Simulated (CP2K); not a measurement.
# C2H7AlO (SMILES C[O][AlH][CH3]) at PM6

Aim: the energy difference between two shapes of C2H7AlO at PM6, from 2 runs. 

The results are computed with CP2K 2026.2.

1 further run of the same task is left out (set aside as unsound or not needed).

## Step 1: The molecule

The species is C2H7AlO (11 atoms), meant as a singlet with charge 0. SMILES: `C[O][AlH][CH3]`. The shape comes from GFN2-xTB, which is rough for such elements, and wasn't checked as a minimum. This is one conformer, not always the lowest.

Bond lengths: C1–O2 1.399 Å, O2–Al3 1.649 Å, Al3–C4 1.993 Å, C1–H5 1.092 Å, C1–H6 1.093 Å, C1–H7 1.093 Å, Al3–H8 1.533 Å, C4–H9 1.095 Å, C4–H10 1.092 Å, C4–H11 1.095 Å. Some angles: C1–O2–Al3 179.0°, O2–Al3–C4 123.8°, O2–C1–H5 110.0°, O2–C1–H6 110.0°, O2–C1–H7 110.0°, O2–Al3–H8 112.9°, C4–Al3–H8 123.3°, Al3–C4–H9 112.0°, Al3–C4–H10 112.2°, Al3–C4–H11 112.0°.

## Step 2: A single-point energy at PM6

File calc.inp:

```
&FORCE_EVAL
  METHOD QUICKSTEP
  &DFT
    &QS
      METHOD PM6
      EPS_DEFAULT 1.0E-10
      &SE
        &COULOMB
          CUTOFF [angstrom] 50
          RC_RANGE [angstrom] 0
        &END
        &EXCHANGE
          CUTOFF [angstrom] 50
          RC_RANGE [angstrom] 0
        &END
      &END
    &END
    &POISSON
      PERIODIC NONE
      POISSON_SOLVER ANALYTIC
    &END
    &SCF
      SCF_GUESS ATOMIC
      EPS_SCF 1.0E-06
      MAX_SCF 30
      &OT
        MINIMIZER DIIS
        PRECONDITIONER FULL_ALL
      &END
      &OUTER_SCF
        EPS_SCF 1.0E-06
        MAX_SCF 10
      &END
    &END
    &PRINT
      &MOMENTS
        PERIODIC F
        REFERENCE COM
        MAX_MOMENT 1
      &END
      &MO_CUBES
        NLUMO 1
        NHOMO -1
        WRITE_CUBE F
      &END
      &HIRSHFELD OFF
      &END
    &END
  &END
  &SUBSYS
    # box in angstrom
    &CELL
      ABC 10.7 13.7 11.8
      PERIODIC NONE
    &END
    &COORD
      SCALED T
      C    0.46721449   0.66392920   0.54876610
      O    0.50998925   0.56746861   0.54748729
      Al   0.56156215   0.45401387   0.54811610
      C    0.54139766   0.36203285   0.41859068
      H    0.52905935   0.70906277   0.60051780
      H    0.37293785   0.66691022   0.58418983
      H    0.46519953   0.69315766   0.46263898
      H    0.62706215   0.42643066   0.65910763
      H    0.44296028   0.34914453   0.39816610
      H    0.58351636   0.29093723   0.43561017
      H    0.58430701   0.39007518   0.34089237
    &END
  &END
&END

&GLOBAL
  PROJECT calc
  RUN_TYPE ENERGY
  PRINT_LEVEL MEDIUM
&END
```

Run with:

```
$ OMP_NUM_THREADS=1 cp2k.psmp calc.inp > calc.out
```

Output (excerpt; [...] marks lines left out):

```text
CP2K| version string:                                       CP2K version 2026.2
[...]
 GLOBAL| Method name                                                        CP2K
[...]
 GLOBAL| Run type                                                         ENERGY
[...]
                             - Atoms:                                         11
[...]
                             - Spherical basis functions:                     28
[...]
 Number of electrons:                                                         24
[...]
     1 OT DIIS     0.15E+00    0.0     0.30676496       -19.7649791311 -1.98E+01
[...]
     6 OT DIIS     0.15E+00    0.0     0.00000048       -25.0593945530 -1.70E-10
  *** SCF run converged in     6 steps ***
  Core-core repulsion energy [eV]:                           1346.02441944776547
  Core Hamiltonian energy [eV]:                             -1128.09140516859611
  Two-electron integral energy [eV]:                        -1799.66763735003224
  Electronic energy [eV]:                                   -2027.92522384361246
  Total energy [eV]:                                         -681.90080439584688
  Atomic reference energy [eV]:                               680.98732088583256
  Heat of formation [kcal/mol]:                               -21.06543184534504
[...]
 SE_DIPOLE| Moment [Debye]          0.31588002      -0.70137111       0.13378503
 SE_DIPOLE| Derivative [a.u.]       0.00000000       0.00000000       0.00000000
 *** WARNING in qs_scf_post_se.F:140 :: Printing of MO cube files not ***
 *** implemented for Semi-Empirical method.                           ***
 ENERGY| Total FORCE_EVAL ( QS ) energy [hartree]            -25.059394553046594
[...]
```

It took 0.89 s on 1 thread of Arm Neoverse N1, shared host; peak memory 0.14 GiB.

## Step 3: The distorted shape

File molecule.inp:

```
&GLOBAL
  PROJECT_NAME molecule
  RUN_TYPE ENERGY
  PRINT_LEVEL MEDIUM
&END GLOBAL
&FORCE_EVAL
  METHOD QS
  &DFT
    CHARGE 0
    MULTIPLICITY 1
    &QS
      METHOD PM6
      EPS_DEFAULT 1.0E-10
      &SE
        &COULOMB
          CUTOFF [angstrom] 50
          RC_RANGE [angstrom] 0
        &END COULOMB
        &EXCHANGE
          CUTOFF [angstrom] 50
          RC_RANGE [angstrom] 0
        &END EXCHANGE
      &END SE
    &END QS
    &POISSON
      PERIODIC NONE
      POISSON_SOLVER ANALYTIC
    &END POISSON
    &SCF
      SCF_GUESS ATOMIC
      EPS_SCF 1.0E-06
      MAX_SCF 30
      &OT ON
        MINIMIZER DIIS
        PRECONDITIONER FULL_ALL
      &END OT
      &OUTER_SCF
        EPS_SCF 1.0E-06
        MAX_SCF 10
      &END OUTER_SCF
    &END SCF
    &PRINT
      &MOMENTS
        PERIODIC F
        REFERENCE COM
        MAX_MOMENT 1
      &END MOMENTS
      &MO_CUBES
        NLUMO 1
        NHOMO -1
        WRITE_CUBE F
      &END MO_CUBES
      &HIRSHFELD OFF
      &END HIRSHFELD
    &END PRINT
  &END DFT
  &SUBSYS
    &CELL
      ABC [angstrom] 10.7 13.7 11.8
      PERIODIC NONE
    &END CELL
    &COORD
      SCALED T
      C    0.46806140   0.65764266   0.54097326
      O    0.51363178   0.56306880   0.54688555
      Al   0.55859402   0.45695164   0.54479504
      C    0.54787832   0.36361588   0.41760148
      H    0.52198738   0.70945850   0.60104919
      H    0.37573187   0.66262179   0.58154123
      H    0.46159701   0.69770208   0.45383403
      H    0.62426813   0.42686493   0.66128318
      H    0.44129037   0.34865880   0.39108199
      H    0.58611850   0.29054150   0.43029996
      H    0.58409355   0.39318004   0.33871682
    &END COORD
  &END SUBSYS
&END FORCE_EVAL
```

Run with:

```
$ OMP_NUM_THREADS=1 cp2k.psmp -i molecule.inp -o molecule.out
```

Output (excerpt; [...] marks lines left out):

```text
CP2K| version string:                                       CP2K version 2026.2
[...]
 GLOBAL| Method name                                                        CP2K
[...]
 GLOBAL| Run type                                                         ENERGY
[...]
                             - Atoms:                                         11
[...]
                             - Spherical basis functions:                     28
[...]
 Number of electrons:                                                         24
[...]
     1 OT DIIS     0.15E+00    0.0     0.29733172       -19.7524250710 -1.98E+01
[...]
     6 OT DIIS     0.15E+00    0.0     0.00000057       -25.0221353364 -2.53E-10
  *** SCF run converged in     6 steps ***
  Core-core repulsion energy [eV]:                           1350.30321500456398
  Core Hamiltonian energy [eV]:                             -1123.98332921827705
  Two-electron integral energy [eV]:                        -1814.41363067406473
  Electronic energy [eV]:                                   -2031.19014455530919
  Total energy [eV]:                                         -680.88692955074544
  Atomic reference energy [eV]:                               680.98732088583256
  Heat of formation [kcal/mol]:                                 2.31507936810853
[...]
 SE_DIPOLE| Moment [Debye]          1.05584402      -1.54272061       0.48998511
 SE_DIPOLE| Derivative [a.u.]       0.00000000       0.00000000       0.00000000
 *** WARNING in qs_scf_post_se.F:140 :: Printing of MO cube files not ***
 *** implemented for Semi-Empirical method.                           ***
 ENERGY| Total FORCE_EVAL ( QS ) energy [hartree]            -25.022135336446439
[...]
```

Run time: 0.89 s. Hardware: 1 thread of Arm Neoverse N1, shared host; peak memory 0.14 GiB.

## Step 4: Results

At PM6:

| quantity | value |
| --- | --- |
| first shape: total energy | -25.05939 Eh |
| first shape: dipole moment | 0.78 D |
| first shape: heat of formation | -21.1 kcal/mol |
| distorted shape: total energy | -25.02214 Eh |
| distorted shape: dipole moment | 1.93 D |
| distorted shape: heat of formation | 2.3 kcal/mol |
| energy change with the atoms displaced | 1.014 eV |

What this shows: With the atoms displaced the energy rises by 1.01 eV (98 kJ/mol). The first shape isn't relaxed at this level, so the change isn't measured from a minimum.
